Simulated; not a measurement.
**AlGaH (doublet): trial inputs and their diagnosis**

3 inputs are run for AlGaH (doublet) as typed; the log has to tell whether the result can be used and what must change.

Method: the settings change from run to run; program: unnamed code, Gaussian basis.

22 further runs of the same task are left out: 4 for a known fault of the program, 10 that didn't finish, 8 set aside as unsound or not needed. Runs told in other sessions of the task aren't counted.

**1. What is computed**

The geometry is a PBE0/def2-TZVP stationary point (not a proven minimum) of the parent state, kept for this charge and spin. No spin-orbit coupling is included. The filled d shell of Ga may be among the frozen orbitals whatever the setting's name suggests.

3 atoms, charge 0, spin multiplicity 2.

Atoms are counted from 1 here; the program's logs count them from 0.

Bond lengths: Al1–Ga2 2.344 Å, Al1–H3 1.582 Å. Angles: Ga2–Al1–H3 180.0°.

**2. Try 1**

The input, in.yaml:

```yaml
crystal:
  periodic: [false, false, false]
  atoms:
    - {symbol: Al, position_ang: [0.000000, 0.000000, 0.253900]}
    - {symbol: Ga, position_ang: [0.000000, 0.000000, -2.089700]}
    - {symbol: H, position_ang: [0.000000, 0.000000, 1.835800]}
basis:
  gaussian: {orbitals: cc-pVTZ-DK}
magnetization: {spin_polarized: false, initial_magnetization: 1}
hamiltonian: {xc: pbe0}
correlation: {method: sc_nevpt2, electrons: outside_noble_gas, active_space: {window: {electrons: 3, orbitals: 3}}}
scf: {lower_state_search: full}
```

Command:

```bash
$ dft run in.yaml --threads 1 --pin off --events-out ev --progress --plain --max-ram 2393MiB
```

What it wrote:

```text
Error: invalid value for `correlation.active_space`: it starts from restricted Hartree–Fock orbitals; set hamiltonian.xc: hf without magnetization.spin_polarized
```

Wall time 0.03 s (1 thread of Arm Neoverse V1, shared host).

What is wrong: The run was refused. An active space is asked on a functional's orbitals. Fix: start from Hartree-Fock.

**3. Try 2**

The input, in.yaml:

```yaml
crystal:
  periodic: [false, false, false]
  atoms:
    - {symbol: Al, position_ang: [0.000000, 0.000000, 0.253900]}
    - {symbol: Ga, position_ang: [0.000000, 0.000000, -2.089700]}
    - {symbol: H, position_ang: [0.000000, 0.000000, 1.835800]}
basis:
  gaussian: {orbitals: cc-pVDZ}
magnetization: {spin_polarized: false, initial_magnetization: 1}
correlation: {method: mp2, electrons: outside_noble_gas}
scf: {max_iter: 3}
```

The command is unchanged.

What it wrote:

```text
Error: invalid value for `basis.gaussian`: such a run doesn't read scf.max_iter; remove what it names
```

Wall time 0.03 s (1 thread of Arm Neoverse V1, shared host).

What is wrong: The run was refused. The input holds a key that the program doesn't read here. To mend it, remove it or spell it as the reference does.

**4. Try 3**

The input, in.yaml:

```yaml
crystal:
  periodic: [false, false, false]
  atoms:
    - {symbol: Al, position_ang: [0.000000, 0.000000, 0.253900]}
    - {symbol: Ga, position_ang: [0.000000, 0.000000, -2.089700]}
    - {symbol: H, position_ang: [0.000000, 0.000000, 1.835800]}
basis:
  gaussian: {orbitals: 6-31G, fitting: {mean_field: def2-universal-jkfit}}
correlation: {active_space: {window: {electrons: 3, orbitals: 3}}}
accuracy: high
magnetization: {spin_polarized: true, initial_magnetization: 1}
```

Same command.

What it wrote:

```text
Error: invalid value for `correlation.active_space`: it starts from restricted Hartree–Fock orbitals; set hamiltonian.xc: hf without magnetization.spin_polarized
```

Run time: 0.03 s. Hardware: 1 thread of Arm Neoverse V1, shared host.

What is wrong: The run was refused. An active space is asked on unrestricted orbitals. Cure: drop spin_polarized: true.

**5. How the runs ended**

```csv
try,level,ended,cause,time
1,"NEVPT2(3,3)/cc-pVTZ-DK",refused,an active space is asked on a functional's orbitals,0.03 s
2,MP2 on ROHF/cc-pVDZ,refused,the input holds a key that the program doesn't read here,0.03 s
3,"CASSCF(3,3)/6-31G",refused,an active space is asked on unrestricted orbitals,0.03 s
```

3 refused.
